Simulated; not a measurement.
# CsHg2: a trial structure relaxed, part 2 of 2

Where does CsHg2 go from the start given, fluorite type (Fm-3m, No. 225)?

DFT PBE, scalar-relativistic, plane waves, PAW. The steps go on from the part before.

## Step 4: The relaxation

The input, input.yaml:

```yaml
crystal:
  lattice:
    - [0.0, 4.313764764, 4.313764764]
    - [4.313764764, 0.0, 4.313764764]
    - [4.313764764, 4.313764764, 0.0]
  atoms:
    - { symbol: Cs, position: [0.0, 0.0, 0.0] }
    - { symbol: Hg, position: [0.25, 0.25, 0.25] }
    - { symbol: Hg, position: [0.75, 0.75, 0.75] }
basis:
  ecutwfc: 420
kpoints:
  mp_grid: { grid: [10, 10, 10] }
hamiltonian:
  xc: pbe
scf:
  occupations: { method: gaussian, width: 0.1 }
output:
  forces: true
  stress: true
  eigenvalues: true
  write_density: true
  write_potential: true
  elf: true
  volumetric_format: npy
relax:
  adjacent_minimum: "off"
  f_tol: 0.01
  max_steps: 80
  cell: { stress_tol: 0.05 }
```

Command:

```bash
$ dft run input.yaml --threads 1 --pin off --max-ram 2560MiB --backend cpu --events-out ev --progress --plain --runs-dir out
```

What it wrote:

```text
Warning: RAYON_NUM_THREADS=1 ignored (pool sized by the plan → 1); use --threads N
Engine: dft, aarch64-unknown-linux-gnu
Pseudopotentials: kind: paw
Pseudopotential: Cs, paw, valence charge 9, recommended cutoff 420 eV (normal), Cs.paw
Pseudopotential: Hg, paw, valence charge 20, recommended cutoff 420 eV (normal), Hg.paw
Functional definition: PBE
  parameter kappa = 0.804
  parameter beta = 0.06672455060314922
  exchange = pbe_x(kappa = kappa, mu = beta*pi^2/3)
  correlation = pbe_c(beta = beta)
Crystal: 3 atoms, lattice volume = 160.546 Å³
Basis set: ecut = 420 eV, 3119 PW (Γ), exchange–correlation on 90×90×90 points (8 copies of the dense FFT grid, shifted against one another)
Bands: 30, of which v1, the nominal top of the filled ones, is band 25 counted from 1 (24 counted from 0)
Symmetry: 48 space group operations
Space group: Fm-3m (ITA 225), of the structure as read, at distance tolerance 5.4e-5 Å
k-points: 47 of 1000
Non-local potential: Cs, projectors of the file, l = 0: 3, l = 1: 2, l = 2: 2, l = 3: 2
Non-local potential: Hg, projectors of the file, l = 0: 3, l = 1: 2, l = 2: 2, l = 3: 1
PAW form: soft (Blöchl's): semilocal exchange-correlation on the pseudo side does not see the compensation charge
PAW one-centre angular grid: Cs, 194 points (default); XC on 64 Gauss nodes
PAW one-centre angular grid: Hg, 590 points (default); XC on 64 Gauss nodes
Initial density: superposition of atomic densities (neutral atoms: chi_scale 0, normalization atom), corrected by the library's trained network
Initial wavefunctions: pseudopotential atomic-orbital guess
Functional: x = pbe(κ = 0.804, μ = 0.2195149727645171), c = pbe(β = 0.06672455060314922)
SCF iter   1: F=—  HF=-33297.969669 eV  |F-HF|=—  |Δ(HF+E_count)|=         —  Δρ=1.91e-3  dr2=8.49e-3  ethr=1.77e-3  ⟨swp⟩=6.6  Hψ=5998  notcnv=0
preconditioner: auto → LDOS  [metal: Δε(μ)=0.032 eV  Ē_g=9.106 eV  σ=0.100 eV  W_gap=0.18  n_scr=26 (ndim 8)  ℏωp=16.3 eV  f_vac=0.198  D(μ)=1.74/eV (n_scr^D=8)  β→1.0]
SCF iter   2: F=—  HF=-33297.972762 eV  |F-HF|=—  |Δ(HF+E_count)|=   3.09e-3  Δρ=5.49e-4  dr2=1.62e-3  ethr=1.73e-5  ⟨swp⟩=2.8  Hψ=2494  notcnv=0
SCF iter   3: F=—  HF=-33297.973750 eV  |F-HF|=—  |Δ(HF+E_count)|=   9.88e-4  Δρ=5.56e-4  dr2=5.68e-4  ethr=3.31e-6  ⟨swp⟩=2.0  Hψ=1973  notcnv=0  defer=1
SCF iter   4: F=—  HF=-33297.973840 eV  |F-HF|=—  |Δ(HF+E_count)|=   9.06e-5  Δρ=4.63e-4  dr2=3.65e-4  ethr=1.16e-6  ⟨swp⟩=2.0  Hψ=2527  notcnv=0
SCF iter   5: F=—  HF=-33297.973791 eV  |F-HF|=—  |Δ(HF+E_count)|=   4.91e-5  Δρ=1.48e-4  dr2=3.82e-5  ethr=7.44e-7  ⟨swp⟩=2.0  Hψ=1965  notcnv=0  defer=1
SCF iter   6: F=—  HF=-33297.973873 eV  |F-HF|=—  |Δ(HF+E_count)|=   8.18e-5  Δρ=2.72e-5  dr2=1.30e-6  ethr=7.80e-8  ⟨swp⟩=2.0  Hψ=1966  notcnv=0  defer=1
SCF iter   7: F=-33297.973873 eV  HF=-33297.973873 eV  |F-HF|=1.10e-9  |Δ(HF+E_count)|=   5.28e-8  Δρ=2.42e-6  dr2=1.04e-8  ethr=2.04e-10  ⟨swp⟩=10.0  Hψ=10202  notcnv=0
SCF 1 converged in 7 iterations: F = -33297.973873 eV  dr2 = 1.04e-8
relax step   1: F+E_penalty+E_count = -33297.97387307 eV  Δ(F+E_penalty+E_count) = +0.000e0 eV  max|allowed force component| = 9.637e-19 eV/Å  Δτ_max = 0.0000 Å  P = +0.302 GPa  Ω = 160.546 Å³  (7 SCF iters, dr2 threshold 1.00e-7 eV, accepted)
Crystal: 3 atoms, lattice volume = 162.190 Å³
Basis set: ecut = 420 eV, 3143 PW (Γ), exchange–correlation on 90×90×90 points (8 copies of the dense FFT grid, shifted against one another)
Initial density: handed on by an earlier stage of this run
Initial wavefunctions: those handed on with the density
iter 1 solved again at ethr=6.25e-7 eV; its pass at ethr=3.10e-3 eV (dr2=3.06e-4 eV) is discarded
SCF iter   1: F=—  HF=-33297.976488 eV  |F-HF|=—  |Δ(HF+E_count)|=         —  Δρ=2.13e-4  dr2=2.08e-4  ethr=6.25e-7  ⟨swp⟩=2.1  Hψ=6844  notcnv=0
preconditioner: auto → LDOS  [metal: Δε(μ)=0.031 eV  Ē_g=9.124 eV  σ=0.100 eV  W_gap=0.17  n_scr=26 (ndim 8)  ℏωp=16.2 eV  f_vac=0.187  D(μ)=1.72/eV (n_scr^D=8)  β→1.0]
SCF iter   2: F=—  HF=-33297.976525 eV  |F-HF|=—  |Δ(HF+E_count)|=   3.72e-5  Δρ=2.83e-4  dr2=1.24e-4  ethr=4.24e-7  ⟨swp⟩=3.1  Hψ=2881  notcnv=0
SCF iter   3: F=—  HF=-33297.976491 eV  |F-HF|=—  |Δ(HF+E_count)|=   3.47e-5  Δρ=6.21e-5  dr2=1.00e-5  ethr=2.52e-7  ⟨swp⟩=2.0  Hψ=2465  notcnv=0
SCF iter   4: F=—  HF=-33297.976487 eV  |F-HF|=—  |Δ(HF+E_count)|=   3.35e-6  Δρ=8.43e-6  dr2=3.11e-7  ethr=2.05e-8  ⟨swp⟩=2.0  Hψ=1999  notcnv=0
SCF iter   5: F=-33297.976487 eV  HF=-33297.976487 eV  |F-HF|=4.16e-9  |Δ(HF+E_count)|=   9.59e-9  Δρ=2.32e-6  dr2=9.98e-9  ethr=4.64e-10  ⟨swp⟩=10.2  Hψ=9662  notcnv=0
SCF 2 converged in 5 iterations: F = -33297.976487 eV  dr2 = 9.98e-9
relax step   2: F+E_penalty+E_count = -33297.97648717 eV  Δ(F+E_penalty+E_count) = -2.614e-3 eV  max|allowed force component| = 1.754e-17 eV/Å  Δτ_max = 0.0000 Å  P = +0.238 GPa  Ω = 162.190 Å³  energy of the carried Pulay correction = -1.538e-4 eV  (5 SCF iters, dr2 threshold 2.28e-7 eV, accepted)
Crystal: 3 atoms, lattice volume = 168.691 Å³
Basis set: ecut = 420 eV, 3287 PW (Γ), exchange–correlation on 90×90×90 points (8 copies of the dense FFT grid, shifted against one another)
iter 1 solved again at ethr=5.45e-6 eV; its pass at ethr=3.10e-3 eV (dr2=2.67e-3 eV) is discarded
SCF iter   1: F=—  HF=-33297.982285 eV  |F-HF|=—  |Δ(HF+E_count)|=         —  Δρ=8.03e-4  dr2=3.16e-3  ethr=5.45e-6  ⟨swp⟩=2.2  Hψ=7954  notcnv=0
preconditioner: auto → LDOS  [metal: Δε(μ)=0.040 eV  Ē_g=9.093 eV  σ=0.100 eV  W_gap=0.22  n_scr=26 (ndim 8)  ℏωp=15.9 eV  f_vac=0.196  D(μ)=1.76/eV (n_scr^D=8)  β→1.0]
SCF iter   2: F=—  HF=-33297.981492 eV  |F-HF|=—  |Δ(HF+E_count)|=   7.93e-4  Δρ=1.05e-3  dr2=1.78e-3  ethr=5.45e-6  ⟨swp⟩=2.9  Hψ=2576  notcnv=0
SCF iter   3: F=—  HF=-33297.981026 eV  |F-HF|=—  |Δ(HF+E_count)|=   4.66e-4  Δρ=2.53e-4  dr2=1.68e-4  ethr=3.63e-6  ⟨swp⟩=2.0  Hψ=2466  notcnv=0
SCF iter   4: F=—  HF=-33297.980968 eV  |F-HF|=—  |Δ(HF+E_count)|=   5.79e-5  Δρ=3.36e-5  dr2=5.56e-6  ethr=3.42e-7  ⟨swp⟩=2.0  Hψ=1999  notcnv=0
SCF iter   5: F=—  HF=-33297.981041 eV  |F-HF|=—  |Δ(HF+E_count)|=   7.34e-5  Δρ=9.82e-6  dr2=2.05e-7  ethr=1.13e-8  ⟨swp⟩=2.0  Hψ=2140  notcnv=0
SCF iter   6: F=-33297.981042 eV  HF=-33297.981042 eV  |F-HF|=8.48e-9  |Δ(HF+E_count)|=   1.38e-7  Δρ=1.33e-6  dr2=6.41e-9  ethr=2.90e-10  ⟨swp⟩=10.7  Hψ=9814  notcnv=0
SCF 3 converged in 6 iterations: F = -33297.981042 eV  dr2 = 6.41e-9
relax step   3: F+E_penalty+E_count = -33297.98104154 eV  Δ(F+E_penalty+E_count) = -4.554e-3 eV  max|allowed force component| = 1.561e-17 eV/Å  Δτ_max = 0.0000 Å  P = +0.024 GPa  Ω = 168.691 Å³  energy of the carried Pulay correction = -7.466e-4 eV  (6 SCF iters, dr2 threshold 1.42e-7 eV, accepted)
Initial wavefunctions: pseudopotential atomic-orbital guess (no wavefunctions were taken with the density)
iter 1 solved again at ethr=4.15e-8 eV; its pass at ethr=3.10e-3 eV (dr2=2.03e-5 eV) is discarded
SCF iter   1: F=—  HF=-33297.975893 eV  |F-HF|=—  |Δ(HF+E_count)|=         —  Δρ=2.26e-4  dr2=1.02e-5  ethr=4.15e-8  ⟨swp⟩=4.0  Hψ=10040  notcnv=0
preconditioner: auto → LDOS  [metal: Δε(μ)=0.041 eV  Ē_g=9.067 eV  σ=0.100 eV  W_gap=0.23  n_scr=26 (ndim 8)  ℏωp=15.9 eV  f_vac=0.197  D(μ)=1.76/eV (n_scr^D=8)  β→1.0]
SCF iter   2: F=—  HF=-33297.981618 eV  |F-HF|=—  |Δ(HF+E_count)|=   5.72e-3  Δρ=1.78e-5  dr2=1.73e-6  ethr=2.08e-8  ⟨swp⟩=2.9  Hψ=2205  notcnv=0
SCF iter   3: F=—  HF=-33297.981699 eV  |F-HF|=—  |Δ(HF+E_count)|=   8.12e-5  Δρ=1.12e-5  dr2=6.46e-7  ethr=3.53e-9  ⟨swp⟩=2.0  Hψ=1490  notcnv=0
SCF iter   4: F=—  HF=-33297.981703 eV  |F-HF|=—  |Δ(HF+E_count)|=   4.56e-6  Δρ=5.00e-6  dr2=6.65e-8  ethr=1.32e-9  ⟨swp⟩=3.0  Hψ=2204  notcnv=0
SCF iter   5: F=—  HF=-33297.981704 eV  |F-HF|=—  |Δ(HF+E_count)|=   1.41e-7  Δρ=5.05e-6  dr2=5.85e-8  ethr=1.36e-10  ⟨swp⟩=2.0  Hψ=2476  notcnv=0
SCF iter   6: F=—  HF=-33297.981704 eV  |F-HF|=—  |Δ(HF+E_count)|=   2.02e-8  Δρ=7.57e-7  dr2=2.10e-9  ethr=1.19e-10  ⟨swp⟩=2.0  Hψ=2003  notcnv=0
SCF iter   7: F=—  HF=-33297.981704 eV  |F-HF|=—  |Δ(HF+E_count)|=   2.60e-8  Δρ=2.04e-7  dr2=2.84e-10  ethr=4.29e-12  ⟨swp⟩=2.1  Hψ=2153  notcnv=0
SCF iter   8: F=-33297.981704 eV  HF=-33297.981704 eV  |F-HF|=2.18e-11  |Δ(HF+E_count)|=  3.49e-10  Δρ=4.36e-8  dr2=1.43e-11  ethr=1.00e-12  ⟨swp⟩=4.2  Hψ=6220  notcnv=0
SCF 4 converged in 8 iterations: F = -33297.981704 eV  dr2 = 1.43e-11
relax step   4: F+E_penalty+E_count = -33297.98170359 eV  Δ(F+E_penalty+E_count) = -6.620e-4 eV  max|allowed force component| = 1.619e-17 eV/Å  Δτ_max = 0.0000 Å  P = +0.020 GPa  Ω = 168.691 Å³  stress off target by 2.02e-2 GPa  SCF on the basis re-selected at this cell (its energy is not comparable with the rows above)  (8 SCF iters)
basis re-selected at this cell: Δ(F+E_penalty+E_count) = -6.620e-4 eV, ΔP = -0.004 GPa vs the last step (what re-selecting the basis moved, of the pressure what is left beyond the Pulay correction that the steps carried, after the strain that the cell walked since its last selection, with what the two solves' SCF thresholds leave and, on support functions, any second-order correction that the steps lacked; it is no measure of the basis error at this ecutwfc). This SCF's stress stands 2.02e-2 GPa from its target on what of the cell is left free (relax.cell.stress_tol is 5.00e-2 GPa) and its largest allowed force component is 1.62e-17 eV/Å (relax.f_tol is 1.00e-2 eV/Å): within both
SCF converged after 8 iterations
Free energy (F): -33297.981704 eV
Harris-Foulkes:  -33297.981704 eV  (|F-HF|=2.18e-11)
Internal energy: -33297.972913 eV  (E = F + TS)
E sigma→0 (E₀):  -33297.977308 eV
Entropy (-TS):   -0.008791 eV (-2.930 meV/atom)
Fermi energy:    5.412147 eV
--- Per-component energies (eV) ---
  E_band       = -1237.572543
  E_kinetic    = 1352.534706
  E_local      = -8290.485773  (includes V_loc(G=0)·N_el)
  E_nonlocal   = 175.299959
  E_hartree    = 3542.773990
  E_xc         = -614.073333
  E_vxc        = -649.044787  (∫ρ·V_xc dr)
  E_paw        = -24958.761180  (= ΣΔE_a)
  E_vpaw       = -911.426273  (= ΣTr[D̂ρ^β])
  E_aug_tail   = 0.001857  (compensation charges beyond the density's cutoff)
  E_ewald      = -4505.263139
  E_smearing   = -0.008791  (= −TS)
  E_closure    = -0.000000  (closes the sum)
  Σ components = -33297.981704   (vs F -33297.981704, Δ=0.00e0)
--- Forces (eV/Å), atoms counted from 1 ---
  atom   1  Cs    -0.00000000     0.00000000    -0.00000000
  atom   2  Hg    -0.00000000    -0.00000000    -0.00000000
  atom   3  Hg     0.00000000     0.00000000     0.00000000
  max |Σ_I F_I| component: 1.73e-18 eV/Å
--- Stress (GPa, compression-positive) ---
        0.020181      -0.000000       0.000000
       -0.000000       0.020181      -0.000000
        0.000000      -0.000000       0.020181
  P = ⅓ Tr σ = 0.0202 GPa (0.202 kbar)
--- Band table (eV; the first three rows and the last of 47) ---
  k-point 0: bands = ["-110.1021", "-110.1021", "-58.5481", "-58.5481", "-58.5481", "-58.5480", "-58.5480", "-58.5480", "-17.8570", "-4.7564", "-4.7564", "-4.7564", "-2.0809", "-2.0809", "-1.9395", "-1.9395", "-1.9395", "-1.9362", "-1.9362", "-1.9362", "-1.8534", "-1.8534", "-0.1602", "2.0207", "5.7295", "5.7295", "5.7295", "8.8287", "8.8287", "8.8604"]
  k-point 1: bands = ["-110.1021", "-110.1021", "-58.5481", "-58.5481", "-58.5481", "-58.5480", "-58.5480", "-58.5480", "-17.8569", "-4.7622", "-4.7563", "-4.7563", "-2.0754", "-2.0754", "-1.9624", "-1.9494", "-1.9494", "-1.9284", "-1.9284", "-1.9222", "-1.8593", "-1.8593", "-0.0963", "1.9312", "5.7776", "5.7776", "5.8824", "8.3236", "8.3236", "8.4122"]
  k-point 2: bands = ["-110.1021", "-110.1021", "-58.5481", "-58.5481", "-58.5481", "-58.5480", "-58.5480", "-58.5480", "-17.8565", "-4.7770", "-4.7559", "-4.7559", "-2.0594", "-2.0594", "-1.9856", "-1.9618", "-1.9618", "-1.9216", "-1.9216", "-1.9216", "-1.8760", "-1.8760", "0.0797", "1.7165", "5.9076", "5.9076", "6.2377", "7.8375", "7.9218", "7.9218"]
  k-point 46: bands = ["-110.1021", "-110.1021", "-58.5481", "-58.5481", "-58.5480", "-58.5480", "-58.5480", "-58.5480", "-17.8549", "-4.8045", "-4.7814", "-4.7558", "-2.0402", "-2.0264", "-2.0111", "-1.9717", "-1.9685", "-1.9656", "-1.9559", "-1.9462", "-1.9104", "-1.8884", "1.0636", "1.1219", "4.9182", "5.3822", "6.8129", "7.4539", "8.3450", "9.0238"]
--- Relaxed structure (3 steps of the walk, 3 accepted, 1 SCFs on fresh bases) ---
  F+E_penalty+E_count = -33297.98170359 eV   max|allowed force component| = 1.619e-17 eV/Å   (the final SCF, on the basis selected at the relaxed cell)
  cell:  # Å, volume = 168.6913 Å³
    - [3.8215290246716928e-34, 4.385517614359525, 4.385517614359525]
    - [4.385517614359525, 1.0795819494697531e-33, 4.385517614359525]
    - [4.385517614359525, 4.385517614359525, -5.413832784951564e-35]
  atoms:
    - { symbol: Cs, position: [1.9416054709456747e-34, -1.9036993333730897e-34, -1.0510077648053278e-34] }
    - { symbol: Hg, position: [0.25, 0.25, 0.25] }
    - { symbol: Hg, position: [0.75, 0.75, 0.75] }
```

Run time: 44 s. Hardware: 1 thread of Arm Neoverse V2, shared host; peak memory 0.54 GiB.

The steps of the relaxation:

| step | E - E(step 1) (eV/cell) | largest force component (eV/Å) | pressure (GPa) | volume (Å³) |
| --- | --- | --- | --- | --- |
| 1 | 0.0000 | 0.0000 | 0.30 | 160.55 |
| 2 | -0.0026 | 0.0000 | 0.24 | 162.19 |
| 3 | -0.0072 | 0.0000 | 0.02 | 168.69 |
| 4 | -0.0078 | 0.0000 | 0.02 | 168.69 |

Step 1 is the start. Step 4 repeats the geometry before it on a plane-wave basis chosen anew for that cell, so its energy need not be comparable with the rows above.

Lengths and angles in the start's conventional setting:

|  | before | after | change |
| --- | --- | --- | --- |
| a (Å) | 8.628 | 8.771 | +1.7 % |
| b (Å) | 8.628 | 8.771 | +1.7 % |
| c (Å) | 8.628 | 8.771 | +1.7 % |
| volume (Å³/atom) | 53.52 | 56.23 | +5.1 % |
| shortest distance (Å) | 3.736 | 3.798 | +1.7 % |
| space group (0.01 Å) | Fm-3m | Fm-3m | same |

Forces and stress were held to the start's 48 operations: a distortion of lower symmetry was not tested.

The maps below are laid out on this run's own conventional cell (a, b, c = 8.771, 8.771, 8.771 Å).

Density in a lattice plane of the grid's cell (edges 8.77 and 8.77 Å, at 0.250 of the third edge), which holds Hg.

Values in e/Å³, 12 rows by 12 columns:
```
 0.01  0.02  0.07  0.13  0.07  0.02  0.01  0.02  0.07  0.13  0.07  0.02
 0.02  0.07  0.72  3.37  0.72  0.07  0.02  0.07  0.72  3.37  0.72  0.07
 0.03  0.13  3.37 16.08  3.37  0.13  0.03  0.13  3.37 16.08  3.37  0.13
 0.02  0.07  0.72  3.37  0.72  0.07  0.02  0.07  0.72  3.37  0.72  0.07
 0.01  0.02  0.07  0.13  0.07  0.02  0.01  0.02  0.07  0.13  0.07  0.02
 0.01  0.01  0.02  0.03  0.02  0.01  0.01  0.01  0.02  0.03  0.02  0.01
 0.01  0.02  0.07  0.13  0.07  0.02  0.01  0.02  0.07  0.13  0.07  0.02
 0.02  0.07  0.72  3.37  0.72  0.07  0.02  0.07  0.72  3.37  0.72  0.07
 0.03  0.13  3.37 16.08  3.37  0.13  0.03  0.13  3.37 16.08  3.37  0.13
 0.02  0.07  0.72  3.37  0.72  0.07  0.02  0.07  0.72  3.37  0.72  0.07
 0.01  0.02  0.07  0.13  0.07  0.02  0.01  0.02  0.07  0.13  0.07  0.02
 0.01  0.01  0.02  0.03  0.02  0.01  0.01  0.01  0.02  0.03  0.02  0.01
```
Columns run along the first of these edges and rows up along the second, over one cell in 12 and 12 even steps from the bottom left corner. Atoms in the plane (fractional): Hg at (0.25, 0.25), Hg at (0.75, 0.75), Hg at (0.25, 0.75), Hg at (0.75, 0.25).

ELF in the same plane.

Ten even steps from '0' (0.02) to '9' (0.75):
```
000012221000000012221000
001234443210001234443210
002445554420002445554420
013456765431013456765431
013467976431013467976431
013456765431013456765431
002445554420002445554420
001234443210001234443210
000012221000000012221000
000000000000000000000000
000012221000000012221000
001234443210001234443210
002445554420002445554420
013456765431013456765431
013467976431013467976431
013456765431013456765431
002445554420002445554420
001234443210001234443210
000012221000000012221000
000000000000000000000000
```
Columns run along the first of these edges and rows up along the second, over one cell in 24 and 20 even steps from the bottom left corner. Atoms in the plane (fractional): Hg at (0.25, 0.25), Hg at (0.75, 0.75), Hg at (0.25, 0.75), Hg at (0.75, 0.25).

Both are smooth fields of the valence electrons: close to the nuclei they are not physical.

## Step 5: Changed: ecutwfc 300 eV, mp_grid.grid [7, 7, 7]

The input, input.yaml:

```yaml
crystal:
  lattice:
    - [0.0, 4.3855176144, 4.3855176144]
    - [4.3855176144, 0.0, 4.3855176144]
    - [4.3855176144, 4.3855176144, 0.0]
  atoms:
    - { symbol: Cs, position: [0.0, 0.0, 0.0] }
    - { symbol: Hg, position: [0.25, 0.25, 0.25] }
    - { symbol: Hg, position: [0.75, 0.75, 0.75] }
basis:
  ecutwfc: "300 eV"
kpoints:
  mp_grid: { grid: [7, 7, 7] }
hamiltonian:
  xc: pbe
scf:
  occupations: { method: gaussian, width: 0.1 }
output:
  forces: true
  eigenvalues: true
  stress: true
```

Command:

```bash
$ dft run input.yaml --threads 1 --pin off --max-ram 2560MiB --backend cpu --events-out ev --progress --plain --runs-dir out
```

What it wrote, shortened:

```text
Warning: basis.ecutwfc = 300 eV is below the records' recommended 420 eV, and the density's cutoff is lower with it unless basis.ecutrho_ratio is high enough to keep the records' density cutoff: compare with a run at a higher cutoff
Warning: RAYON_NUM_THREADS=1 ignored (pool sized by the plan → 1); use --threads N
[...]
[... 4 set-up lines as earlier in the session ...]
[...]
Crystal: 3 atoms, lattice volume = 168.691 Å³
Basis set: ecut = 300 eV, 1989 PW (Γ), exchange–correlation on 72×72×72 points (8 copies of the dense FFT grid, shifted against one another)
Bands: 30, of which v1, the nominal top of the filled ones, is band 25 counted from 1 (24 counted from 0)
[... 1 set-up line as earlier in the session ...]
Space group: Fm-3m (ITA 225), of the structure as read, at distance tolerance 5.5e-5 Å
k-points: 20 of 343
[...]
SCF iter   1: F=—  HF=-33297.736294 eV  |F-HF|=—  |Δ(HF+E_count)|=         —  Δρ=3.98e-3  dr2=1.58e-2  ethr=1.77e-3  ⟨swp⟩=6.4  Hψ=2526  notcnv=0
[...]
SCF iter   7: F=-33297.741923 eV  HF=-33297.741923 eV  |F-HF|=9.59e-9  |Δ(HF+E_count)|=   5.44e-7  Δρ=2.68e-6  dr2=1.64e-8  ethr=2.04e-10  ⟨swp⟩=5.8  Hψ=2754  notcnv=0
[...]
SCF converged after 7 iterations
Free energy (F): -33297.741923 eV
[...]
E sigma→0 (E₀):  -33297.735972 eV
Entropy (-TS):   -0.011903 eV (-3.968 meV/atom)
Fermi energy:    5.435273 eV
[...]
--- Forces (eV/Å), atoms counted from 1 ---
  atom   1  Cs    -0.00000000     0.00000000     0.00000000
  atom   2  Hg    -0.00000000     0.00000000     0.00000000
  atom   3  Hg    -0.00000000    -0.00000000     0.00000000
[...]
--- Stress (GPa, compression-positive) ---
        0.009385       0.000000       0.000000
        0.000000       0.009385      -0.000000
        0.000000      -0.000000       0.009385
  P = ⅓ Tr σ = 0.0094 GPa (0.094 kbar)
--- Band table (eV; the first three rows and the last of 20) ---
[...]
```

It took 3 s on 1 thread of Arm Neoverse V2, shared host; peak memory 0.36 GiB.

| run | ending | energy change | pressure (GPa) | gap (eV) | force (eV/Å) | cycles | time |
| --- | --- | --- | --- | --- | --- | --- | --- |
| step 4 | converged | 0 | 0.0 | 0.00 | 0.00 | - | 44 s |
| variant | converged | +79.9 meV/atom | 0.0 | 0.00 | 0.00 | 7 | 3 s |

Changing the cutoff and k-point mesh moves the energy by +79.9 meV/atom. More than one kind of setting changed, and this run alone doesn't tell their shares apart. The log warns that the cutoff is under what these potentials recommend, so the shift holds truncation error. These settings are too coarse to quote as the system's properties.

## Step 6: Results

What follows sums up all 2 parts. Changes of volume or cell count from the first structure of part 1.

Formation energies count from the elements, computed with the same settings in runs not shown here.

```
                          quantity                                                                      value
               cell (conventional)  a = 8.771 Å, b = 8.771 Å, c = 8.771 Å, α = 90.00°, β = 90.00°, γ = 90.00°
                       space group                                                            Fm-3m (No. 225)
                            volume                                                              56.23 Å³/atom
                   gap on the mesh                                                               none (metal)
formation energy from the elements                                                             -0.110 eV/atom
```

The space group stayed Fm-3m, and from the first guess the volume went from 38.59 to 56.23 Å³/atom. With -0.11 eV/atom it lies under the elements, which doesn't yet make it stable against other compounds of them. Spin-orbit coupling is left out for Hg.
